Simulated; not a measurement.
# HW2Br: from a guess to a relaxed structure

Aim: relax a trial structure of HW2Br and see where it ends.

Method: DFT PBE, scalar-relativistic, plane waves, PAW.

1 further run of the same task is left out (set aside as unsound or not needed).

## (1) The system as given

The structure is hexagonal, space group P6_3/mmc (No. 194). The conventional cell has a = 3.962 Å, b = 3.962 Å, c = 12.768 Å, α = 90.00°, β = 90.00°, γ = 120.00°. H (site symmetry -6m2) is surrounded by 2 W at 2.04 Å. W (site symmetry 3m) is surrounded by 1 H at 2.04 Å and 3 Br at 2.56 Å. Around Br (site symmetry -3m) lie 6 W at 2.56 Å.

As a file:

```cif
data_structure
_symmetry_space_group_name_H-M 'P6_3/mmc'
_symmetry_Int_Tables_number 194
_cell_length_a 3.9622
_cell_length_b 3.9622
_cell_length_c 12.7676
_cell_angle_alpha 90.000
_cell_angle_beta 90.000
_cell_angle_gamma 120.000
_cell_volume 173.58
loop_
_atom_site_label
_atom_site_type_symbol
_atom_site_symmetry_multiplicity
_atom_site_Wyckoff_symbol
_atom_site_fract_x
_atom_site_fract_y
_atom_site_fract_z
_atom_site_occupancy
H1 H 2 c 0.33333 0.66667 0.25000 1
W1 W 4 f 0.33333 0.66667 0.09050 1
Br1 Br 2 a 0.00000 0.00000 0.00000 1
```

A structure generator made this guess: species swapped into a database cell of YCuO2 (P6_3/mmc, No. 194), with Br on the Y sites, H on the Cu sites and W on the O sites. Its size is a rough estimate.

## (2) Probe: one point on a coarse mesh

The input, input.yaml:

```yaml
crystal:
  lattice:
    - [3.96217062, 0.0, 0.0]
    - [-1.98108531, 3.43134041, 0.0]
    - [0.0, 0.0, 12.76757864]
  atoms:
    - { symbol: H, position: [0.33333333, 0.66666667, 0.25] }
    - { symbol: H, position: [0.66666667, 0.33333333, 0.75] }
    - { symbol: W, position: [0.33333333, 0.66666667, 0.0905] }
    - { symbol: W, position: [0.66666667, 0.33333333, 0.5905] }
    - { symbol: W, position: [0.33333333, 0.66666667, 0.4095] }
    - { symbol: W, position: [0.66666667, 0.33333333, 0.9095] }
    - { symbol: Br, position: [0.0, 0.0, 0.0] }
    - { symbol: Br, position: [0.0, 0.0, 0.5] }
basis:
  ecutwfc: 420
kpoints:
  mp_grid: { grid: [6, 6, 2] }
hamiltonian:
  xc: pbe
scf:
  occupations: { method: gaussian, width: 0.1 }
  lower_state_search: "off"
output:
  forces: true
  stress: true
  eigenvalues: true
```

Started as:

```bash
> dft run input.yaml --threads 1 --pin off --max-ram 2560MiB --backend cpu --events-out ev --progress --plain --runs-dir out
```

The log of the run, cut to the lines that bear on the results:

```text
[...]
SCF converged after 7 iterations
Free energy (F): -47119.804456 eV
[...]
E sigma→0 (E₀):  -47119.776931 eV
Entropy (-TS):   -0.055048 eV (-6.881 meV/atom)
Fermi energy:    9.456080 eV
[...]
--- Forces (eV/Å), atoms counted from 1 ---
  atom   1  H      0.00000000    -0.00000000     0.00000000
  atom   2  H     -0.00000000     0.00000000    -0.00000000
  atom   3  W      0.00000000     0.00000000    -0.91077705
  atom   4  W      0.00000000    -0.00000000    -0.91077705
  atom   5  W     -0.00000000     0.00000000     0.91077705
  atom   6  W     -0.00000000    -0.00000000     0.91077705
  atom   7  Br     0.00000000     0.00000000     0.00000000
  atom   8  Br     0.00000000    -0.00000000    -0.00000000
[...]
--- Stress (GPa, compression-positive) ---
       -9.117550      -0.000000       0.000000
       -0.000000      -9.117550      -0.000000
        0.000000      -0.000000     -20.741145
  P = ⅓ Tr σ = -12.9921 GPa (-129.921 kbar)
--- Band table (eV; the first three rows and the last of 14) ---
[...]
```

Run time: 3.8 s. Hardware: 1 thread of Intel Xeon Platinum 8488C (Sapphire Rapids), shared host; peak memory 0.46 GiB.

Read-out: pressure -13.0 GPa, largest force 0.91 eV/Å, gap on this mesh none (metal). A guess like this is first relaxed loosely on the coarse mesh.

## (3) Rough relaxation on the coarse mesh

input.yaml: that of step 2 with these lines changed.

```diff
@@ -27 +27,6 @@
   eigenvalues: true
+relax:
+  adjacent_minimum: "off"
+  f_tol: 0.04
+  max_steps: 70
+  cell: { stress_tol: 0.4 }
```

Started as:

```bash
> dft run input.yaml --threads 1 --pin off --max-ram 2560MiB --backend cpu --events-out ev --progress --plain --runs-dir out
```

The log of the run:

```text
Warning: RAYON_NUM_THREADS=1 ignored (pool sized by the plan → 1); use --threads N
Engine: dft, x86_64-unknown-linux-gnu
Pseudopotentials: kind: paw
Pseudopotential: H, paw, valence charge 1, recommended cutoff 420 eV (normal), H.paw
Pseudopotential: W, paw, valence charge 14, recommended cutoff 420 eV (normal), W.paw
Pseudopotential: Br, paw, valence charge 7, recommended cutoff 420 eV (normal), Br.paw
Functional definition: PBE
  parameter kappa = 0.804
  parameter beta = 0.06672455060314922
  exchange = pbe_x(kappa = kappa, mu = beta*pi^2/3)
  correlation = pbe_c(beta = beta)
Crystal: 8 atoms, lattice volume = 173.582 Å³
Basis set: ecut = 420 eV, 3439 PW (Γ), exchange–correlation on 54×54×180 points (8 copies of the dense FFT grid, shifted against one another)
Bands: 44, of which v1, the nominal top of the filled ones, is band 36 counted from 1 (35 counted from 0)
Symmetry: 24 space group operations
Space group: P63/mmc (ITA 194), of the structure as read, at distance tolerance 5.6e-5 Å
k-points: 14 of 72
Non-local potential: H, projectors of the file, l = 0: 2, l = 1: 1
Non-local potential: W, projectors of the file, l = 0: 3, l = 1: 2, l = 2: 2, l = 3: 1
Non-local potential: Br, projectors of the file, l = 0: 2, l = 1: 2, l = 2: 2
PAW form: soft (Blöchl's): semilocal exchange-correlation on the pseudo side does not see the compensation charge
PAW one-centre angular grid: H, 110 points (default); XC on 64 Gauss nodes
PAW one-centre angular grid: W, 590 points (default); XC on 64 Gauss nodes
PAW one-centre angular grid: Br, 110 points (default); XC on 64 Gauss nodes
Initial density: superposition of atomic densities (neutral atoms: chi_scale 0, normalization atom), corrected by the library's trained network
Initial wavefunctions: pseudopotential atomic-orbital guess
Functional: x = pbe(κ = 0.804, μ = 0.2195149727645171), c = pbe(β = 0.06672455060314922)
SCF iter   1: F=—  HF=-47119.840820 eV  |F-HF|=—  |Δ(HF+E_count)|=         —  Δρ=9.44e-3  dr2=2.12e-1  ethr=1.77e-3  ⟨swp⟩=6.1  Hψ=2518  notcnv=0
preconditioner: auto → LDOS  [metal: Δε(μ)=0.049 eV  Ē_g=4.621 eV  σ=0.100 eV  W_gap=0.27  n_scr=50 (ndim 8)  ℏωp=16.9 eV  f_vac=0.060  D(μ)=10.37/eV (n_scr^D=96)  β→1.0]
SCF iter   2: F=—  HF=-47119.804723 eV  |F-HF|=—  |Δ(HF+E_count)|=   3.61e-2  Δρ=3.94e-3  dr2=1.68e-2  ethr=2.95e-4  ⟨swp⟩=2.0  Hψ=1076  notcnv=0  defer=21
SCF iter   3: F=—  HF=-47119.805194 eV  |F-HF|=—  |Δ(HF+E_count)|=   4.71e-4  Δρ=1.45e-3  dr2=4.17e-3  ethr=2.33e-5  ⟨swp⟩=2.0  Hψ=882  notcnv=0  defer=21
SCF iter   4: F=—  HF=-47119.804613 eV  |F-HF|=—  |Δ(HF+E_count)|=   5.81e-4  Δρ=4.87e-4  dr2=7.41e-4  ethr=5.79e-6  ⟨swp⟩=2.1  Hψ=793  notcnv=0  defer=21
SCF iter   5: F=—  HF=-47119.804465 eV  |F-HF|=—  |Δ(HF+E_count)|=   1.48e-4  Δρ=1.10e-4  dr2=2.41e-5  ethr=1.03e-6  ⟨swp⟩=2.0  Hψ=867  notcnv=0  defer=21
SCF iter   6: F=—  HF=-47119.804456 eV  |F-HF|=—  |Δ(HF+E_count)|=   8.98e-6  Δρ=1.80e-5  dr2=5.60e-7  ethr=3.35e-8  ⟨swp⟩=2.4  Hψ=911  notcnv=0  defer=21
SCF iter   7: F=-47119.804456 eV  HF=-47119.804456 eV  |F-HF|=2.24e-8  |Δ(HF+E_count)|=   1.07e-7  Δρ=4.90e-6  dr2=5.99e-8  ethr=1.39e-10  ⟨swp⟩=9.8  Hψ=2913  notcnv=0
SCF 1 converged in 7 iterations: F = -47119.804456 eV  dr2 = 5.99e-8
relax step   1: F+E_penalty+E_count = -47119.80445570 eV  Δ(F+E_penalty+E_count) = +0.000e0 eV  max|allowed force component| = 9.108e-1 eV/Å  Δτ_max = 0.0000 Å  P = -12.992 GPa  Ω = 173.582 Å³  (7 SCF iters, dr2 threshold 1.00e-7 eV, accepted)
[... from here on, the SCF cycles and remarks between the steps are left out ...]
relax step   2: F+E_penalty+E_count = -47121.03502928 eV  Δ(F+E_penalty+E_count) = -1.231e0 eV  max|allowed force component| = 1.753e-1 eV/Å  Δτ_max = 0.0393 Å  P = -6.342 GPa  Ω = 160.112 Å³  energy of the carried Pulay correction = +3.817e-3 eV  (6 SCF iters, dr2 threshold 8.00e-7 eV, accepted)
relax step   3: F+E_penalty+E_count = -47121.72995274 eV  Δ(F+E_penalty+E_count) = -6.949e-1 eV  max|allowed force component| = 1.363e-1 eV/Å  Δτ_max = 0.0049 Å  P = -1.840 GPa  Ω = 152.462 Å³  energy of the carried Pulay correction = +6.125e-3 eV  (6 SCF iters, dr2 threshold 8.00e-7 eV, accepted)
relax step   4: F+E_penalty+E_count = -47122.33416588 eV  Δ(F+E_penalty+E_count) = -6.042e-1 eV  max|allowed force component| = 6.633e-1 eV/Å  Δτ_max = 0.0376 Å  P = +2.022 GPa  Ω = 149.491 Å³  energy of the carried Pulay correction = +7.051e-3 eV  (6 SCF iters, dr2 threshold 8.00e-7 eV, accepted)
relax step   5: F+E_penalty+E_count = -47123.64606236 eV  Δ(F+E_penalty+E_count) = -1.312e0 eV  max|allowed force component| = 1.727e0 eV/Å  Δτ_max = 0.1035 Å  P = +3.428 GPa  Ω = 151.092 Å³  energy of the carried Pulay correction = +6.550e-3 eV  (6 SCF iters, dr2 threshold 8.00e-7 eV, accepted)
relax step   6: F+E_penalty+E_count = -47125.03513202 eV  Δ(F+E_penalty+E_count) = -1.389e0 eV  max|allowed force component| = 1.487e0 eV/Å  Δτ_max = 0.1390 Å  P = +2.912 GPa  Ω = 152.871 Å³  energy of the carried Pulay correction = +5.999e-3 eV  (6 SCF iters, dr2 threshold 8.00e-7 eV, accepted)
relax step   7: F+E_penalty+E_count = -47126.29241294 eV  Δ(F+E_penalty+E_count) = -1.257e0 eV  max|allowed force component| = 1.166e0 eV/Å  Δτ_max = 0.1831 Å  P = -0.224 GPa  Ω = 155.239 Å³  energy of the carried Pulay correction = +5.274e-3 eV  (7 SCF iters, dr2 threshold 8.00e-7 eV, accepted)
relax step   8: F+E_penalty+E_count = -47127.04800773 eV  Δ(F+E_penalty+E_count) = -7.556e-1 eV  max|allowed force component| = 9.192e-1 eV/Å  Δτ_max = 0.1481 Å  P = -2.426 GPa  Ω = 152.815 Å³  energy of the carried Pulay correction = +6.016e-3 eV  (7 SCF iters, dr2 threshold 8.00e-7 eV, accepted)
relax step   9: F+E_penalty+E_count = -47127.34655754 eV  Δ(F+E_penalty+E_count) = -2.985e-1 eV  max|allowed force component| = 3.731e-1 eV/Å  Δτ_max = 0.1462 Å  P = -0.822 GPa  Ω = 144.517 Å³  energy of the carried Pulay correction = +8.640e-3 eV  (6 SCF iters, dr2 threshold 8.00e-7 eV, accepted)
relax step  10: F+E_penalty+E_count = -47126.42884691 eV  Δ(F+E_penalty+E_count) = +9.177e-1 eV  max|allowed force component| = 1.717e0 eV/Å  Δτ_max = 0.1965 Å  P = -4.973 GPa  Ω = 155.679 Å³  energy of the carried Pulay correction = +5.141e-3 eV  (6 SCF iters, dr2 threshold 8.00e-7 eV, rejected (line search))
relax step  11: F+E_penalty+E_count = -47127.37709553 eV  Δ(F+E_penalty+E_count) = -3.054e-2 eV  max|allowed force component| = 5.285e-3 eV/Å  Δτ_max = 0.0565 Å  P = +0.152 GPa  Ω = 142.380 Å³  energy of the carried Pulay correction = +9.339e-3 eV  (8 SCF iters, accepted)
relax step  12: F+E_penalty+E_count = -47127.39446264 eV  Δ(F+E_penalty+E_count) = -1.737e-2 eV  max|allowed force component| = 2.736e-2 eV/Å  Δτ_max = 0.0535 Å  P = -0.270 GPa  Ω = 140.477 Å³  energy of the carried Pulay correction = +9.969e-3 eV  (6 SCF iters, dr2 threshold 8.00e-7 eV, accepted)
relax step  13: F+E_penalty+E_count = -47127.45179305 eV  Δ(F+E_penalty+E_count) = -5.733e-2 eV  max|allowed force component| = 4.117e-1 eV/Å  Δτ_max = 0.0752 Å  P = +0.145 GPa  Ω = 136.691 Å³  energy of the carried Pulay correction = +1.124e-2 eV  (6 SCF iters, dr2 threshold 7.38e-7 eV, accepted)
relax step  14: F+E_penalty+E_count = -47127.65927787 eV  Δ(F+E_penalty+E_count) = -2.075e-1 eV  max|allowed force component| = 1.458e0 eV/Å  Δτ_max = 0.1950 Å  P = +0.121 GPa  Ω = 128.821 Å³  energy of the carried Pulay correction = +1.400e-2 eV  (6 SCF iters, dr2 threshold 8.00e-7 eV, accepted)
relax step  15: F+E_penalty+E_count = -47128.13566956 eV  Δ(F+E_penalty+E_count) = -4.764e-1 eV  max|allowed force component| = 1.143e0 eV/Å  Δτ_max = 0.1942 Å  P = -1.979 GPa  Ω = 127.127 Å³  energy of the carried Pulay correction = +1.461e-2 eV  (6 SCF iters, dr2 threshold 8.00e-7 eV, accepted)
relax step  16: F+E_penalty+E_count = -47128.56253698 eV  Δ(F+E_penalty+E_count) = -4.269e-1 eV  max|allowed force component| = 9.648e-1 eV/Å  Δτ_max = 0.1974 Å  P = +2.806 GPa  Ω = 120.568 Å³  energy of the carried Pulay correction = +1.705e-2 eV  (6 SCF iters, dr2 threshold 8.00e-7 eV, accepted)
relax step  17: F+E_penalty+E_count = -47128.62827225 eV  Δ(F+E_penalty+E_count) = -6.574e-2 eV  max|allowed force component| = 5.482e-3 eV/Å  Δτ_max = 0.1907 Å  P = +2.343 GPa  Ω = 119.009 Å³  energy of the carried Pulay correction = +1.764e-2 eV  (7 SCF iters, dr2 threshold 8.00e-7 eV, accepted)
relax step  18: F+E_penalty+E_count = -47127.53545669 eV  Δ(F+E_penalty+E_count) = +1.093e0 eV  max|allowed force component| = 6.127e-1 eV/Å  Δτ_max = 0.0146 Å  P = -16.665 GPa  Ω = 141.001 Å³  energy of the carried Pulay correction = +9.795e-3 eV  (7 SCF iters, dr2 threshold 8.00e-7 eV, rejected (line search))
relax step  19: F+E_penalty+E_count = -47128.57630509 eV  Δ(F+E_penalty+E_count) = +5.197e-2 eV  max|allowed force component| = 8.011e-1 eV/Å  Δτ_max = 0.0956 Å  P = -0.240 GPa  Ω = 121.502 Å³  energy of the carried Pulay correction = +1.670e-2 eV  (8 SCF iters, rejected (line search))
relax step  20: F+E_penalty+E_count = -47128.69444427 eV  Δ(F+E_penalty+E_count) = -6.617e-2 eV  max|allowed force component| = 1.174e-1 eV/Å  Δτ_max = 0.0144 Å  P = +0.125 GPa  Ω = 120.929 Å³  energy of the carried Pulay correction = +1.691e-2 eV  (7 SCF iters, accepted)
relax step  21: F+E_penalty+E_count = -47128.69758710 eV  Δ(F+E_penalty+E_count) = -3.143e-3 eV  max|allowed force component| = 6.017e-2 eV/Å  Δτ_max = 0.0193 Å  P = +0.062 GPa  Ω = 121.156 Å³  energy of the carried Pulay correction = +1.683e-2 eV  (6 SCF iters, dr2 threshold 8.00e-7 eV, accepted)
relax step  22: F+E_penalty+E_count = -47128.69871799 eV  Δ(F+E_penalty+E_count) = -1.131e-3 eV  max|allowed force component| = 6.186e-3 eV/Å  Δτ_max = 0.0192 Å  P = -0.070 GPa  Ω = 121.388 Å³  energy of the carried Pulay correction = +1.674e-2 eV  (6 SCF iters, dr2 threshold 2.26e-7 eV, accepted)
relax step  23: F+E_penalty+E_count = -47128.78293912 eV  Δ(F+E_penalty+E_count) = -8.422e-2 eV  max|allowed force component| = 9.199e-5 eV/Å  Δτ_max = 0.0000 Å  P = +0.990 GPa  Ω = 121.388 Å³  stress off target by 1.54e0 GPa  SCF on the basis re-selected at this cell (its energy is not comparable with the rows above)  (6 SCF iters)
relax step  24: F+E_penalty+E_count = -47128.78731402 eV  Δ(F+E_penalty+E_count) = -4.375e-3 eV  max|allowed force component| = 7.141e-3 eV/Å  Δτ_max = 0.0038 Å  P = +0.067 GPa  Ω = 122.136 Å³  energy of the carried Pulay correction = -3.200e-4 eV  (6 SCF iters, dr2 threshold 8.00e-7 eV, accepted)
relax step  25: F+E_penalty+E_count = -47128.78768398 eV  Δ(F+E_penalty+E_count) = -3.700e-4 eV  max|allowed force component| = 7.037e-3 eV/Å  Δτ_max = 0.0000 Å  P = +0.068 GPa  Ω = 122.136 Å³  stress off target by 9.99e-2 GPa  SCF on the basis re-selected at this cell (its energy is not comparable with the rows above)  (7 SCF iters)
basis re-selected at this cell: Δ(F+E_penalty+E_count) = -3.700e-4 eV, ΔP = +0.001 GPa vs the last step (what re-selecting the basis moved, of the pressure what is left beyond the Pulay correction that the steps carried, after the strain that the cell walked since its last selection, with what the two solves' SCF thresholds leave and, on support functions, any second-order correction that the steps lacked; it is no measure of the basis error at this ecutwfc). This SCF's stress stands 9.99e-2 GPa from its target on what of the cell is left free (relax.cell.stress_tol is 4.00e-1 GPa) and its largest allowed force component is 7.04e-3 eV/Å (relax.f_tol is 4.00e-2 eV/Å): within both
SCF converged after 7 iterations
Free energy (F): -47128.787684 eV
Harris-Foulkes:  -47128.787684 eV  (|F-HF|=2.18e-11)
Internal energy: -47128.756372 eV  (E = F + TS)
E sigma→0 (E₀):  -47128.772028 eV
Entropy (-TS):   -0.031312 eV (-3.914 meV/atom)
Fermi energy:    14.685189 eV
--- Per-component energies (eV) ---
  E_band       = -641.579911
  E_kinetic    = 2090.454683
  E_local      = -4087.183794  (includes V_loc(G=0)·N_el)
  E_nonlocal   = 156.631132
  E_hartree    = 1451.557086
  E_xc         = -1607.886968
  E_vxc        = -1177.561542  (∫ρ·V_xc dr)
  E_paw        = -38746.992336  (= ΣΔE_a)
  E_vpaw       = -527.031924  (= ΣTr[D̂ρ^β])
  E_aug_tail   = -0.002644  (compensation charges beyond the density's cutoff)
  E_ewald      = -6385.333530
  E_smearing   = -0.031312  (= −TS)
  E_closure    = 0.000000  (closes the sum)
  Σ components = -47128.787684   (vs F -47128.787684, Δ=0.00e0)
--- Forces (eV/Å), atoms counted from 1 ---
  atom   1  H     -0.00000000     0.00000000    -0.00000000
  atom   2  H     -0.00000000    -0.00000000     0.00000000
  atom   3  W      0.00000000     0.00000000    -0.00703719
  atom   4  W      0.00000000    -0.00000000    -0.00703719
  atom   5  W     -0.00000000     0.00000000     0.00703719
  atom   6  W     -0.00000000    -0.00000000     0.00703719
  atom   7  Br     0.00000000     0.00000000     0.00000000
  atom   8  Br     0.00000000     0.00000000    -0.00000000
  max |Σ_I F_I| component: 6.94e-18 eV/Å
--- Stress (GPa, compression-positive) ---
        0.099887      -0.000000      -0.000000
        0.000000       0.099887       0.000000
       -0.000000       0.000000       0.003201
  P = ⅓ Tr σ = 0.0677 GPa (0.677 kbar)
--- Band table (eV; the first three rows and the last of 14) ---
  k-point 0: bands = ["-59.0900", "-59.0241", "-59.0236", "-58.9578", "-23.7862", "-23.7066", "-23.5696", "-23.5696", "-23.4754", "-23.4754", "-23.1245", "-23.1245", "-23.0345", "-23.0345", "-22.9653", "-22.9058", "-3.0278", "-2.1729", "7.3823", "7.4276", "7.6219", "7.6219", "8.4665", "8.4665", "9.5175", "12.1203", "12.1203", "12.4868", "12.5374", "12.7317", "12.7317", "12.9624", "14.0814", "14.0814", "14.6797", "14.6797", "15.0448", "16.0461", "16.0461", "17.5089", "17.6219", "17.6219", "17.9921", "18.3923"]
[... 3 lines left out ...]
--- Relaxed structure (23 steps of the walk, 20 accepted, 2 SCFs on fresh bases) ---
  F+E_penalty+E_count = -47128.78768398 eV   max|allowed force component| = 7.037e-3 eV/Å   (the final SCF, on the basis selected at the relaxed cell)
  cell:  # Å, volume = 122.1356 Å³
    - [4.769621996978836, -8.207730148026802e-34, 2.277588885672583e-17]
    - [-2.384810998489418, 4.130613815832738, -1.1387944428362913e-17]
    - [7.339233465886638e-17, 1.2068203567868072e-32, 6.199315476084587]
  atoms:
    - { symbol: H, position: [0.3333333333333332, 0.6666666666666664, 0.25] }
    - { symbol: H, position: [0.6666666666666665, 0.3333333333333332, 0.7500000000000001] }
    - { symbol: W, position: [0.3333333333333332, 0.6666666666666664, -0.043238735408439054] }
    - { symbol: W, position: [0.6666666666666665, 0.3333333333333332, 0.45676126459156097] }
    - { symbol: W, position: [0.3333333333333332, 0.6666666666666664, 0.5432387354084391] }
    - { symbol: W, position: [0.6666666666666665, 0.3333333333333332, 1.0432387354084391] }
    - { symbol: Br, position: [1.2345434585904207e-34, 1.6564227401232034e-34, 1.1548900509300377e-18] }
    - { symbol: Br, position: [-1.5407439555097887e-33, -9.511732610943521e-35, 0.5] }
```

Wall time 1.8 min (1 thread of Intel Xeon Platinum 8488C (Sapphire Rapids), shared host); peak memory 0.51 GiB.

Step by step:

| step | E - E(step 1) (eV/cell) | largest force component (eV/Å) | pressure (GPa) | volume (Å³) |
| --- | --- | --- | --- | --- |
| 1 | 0.0000 | 0.9108 | -12.99 | 173.58 |
| 2 | -1.2306 | 0.1753 | -6.34 | 160.11 |
| 3 | -1.9255 | 0.1363 | -1.84 | 152.46 |
| 4 | -2.5297 | 0.6633 | 2.02 | 149.49 |
| 5 | -3.8416 | 1.7269 | 3.43 | 151.09 |
| 6 | -5.2307 | 1.4875 | 2.91 | 152.87 |
| 7 | -6.4880 | 1.1662 | -0.22 | 155.24 |
| 8 | -7.2436 | 0.9192 | -2.43 | 152.82 |
| 9 | -7.5421 | 0.3731 | -0.82 | 144.52 |
| 10 | -6.6244 | 1.7168 | -4.97 | 155.68 |
| 11 | -7.5726 | 0.0053 | 0.15 | 142.38 |
| 12 | -7.5900 | 0.0274 | -0.27 | 140.48 |
| 13 | -7.6473 | 0.4117 | 0.14 | 136.69 |
| 14 | -7.8548 | 1.4582 | 0.12 | 128.82 |
| 15 | -8.3312 | 1.1434 | -1.98 | 127.13 |
| 16 | -8.7581 | 0.9648 | 2.81 | 120.57 |
| 17 | -8.8238 | 0.0055 | 2.34 | 119.01 |
| 18 | -7.7310 | 0.6127 | -16.67 | 141.00 |
| 19 | -8.7718 | 0.8011 | -0.24 | 121.50 |
| 20 | -8.8900 | 0.1174 | 0.12 | 120.93 |
| 21 | -8.8931 | 0.0602 | 0.06 | 121.16 |
| 22 | -8.8943 | 0.0062 | -0.07 | 121.39 |
| 23 | -8.9785 | 0.0001 | 0.99 | 121.39 |
| 24 | -8.9829 | 0.0071 | 0.07 | 122.14 |
| 25 | -8.9832 | 0.0070 | 0.07 | 122.14 |

Step 1 is the start. Steps 23, 25 each repeat the geometry before them on a plane-wave basis chosen anew, so the energy can jump there without any move. Steps 10, 18, 19 were tried and not accepted.

|  | before | after | change |
| --- | --- | --- | --- |
| a (Å) | 3.962 | 4.770 | +20.4 % |
| b (Å) | 3.962 | 4.770 | +20.4 % |
| c (Å) | 12.768 | 6.199 | -51.4 % |
| volume (Å³/atom) | 21.70 | 15.27 | -29.6 % |
| shortest distance (Å) | 2.036 | 1.818 | -10.7 % |
| space group (0.01 Å) | P6_3/mmc | P6_3/mmc | same |

Forces and stress were held to the start's 24 operations: a distortion of lower symmetry was not tested.

(Continued in part 2 of 3.)
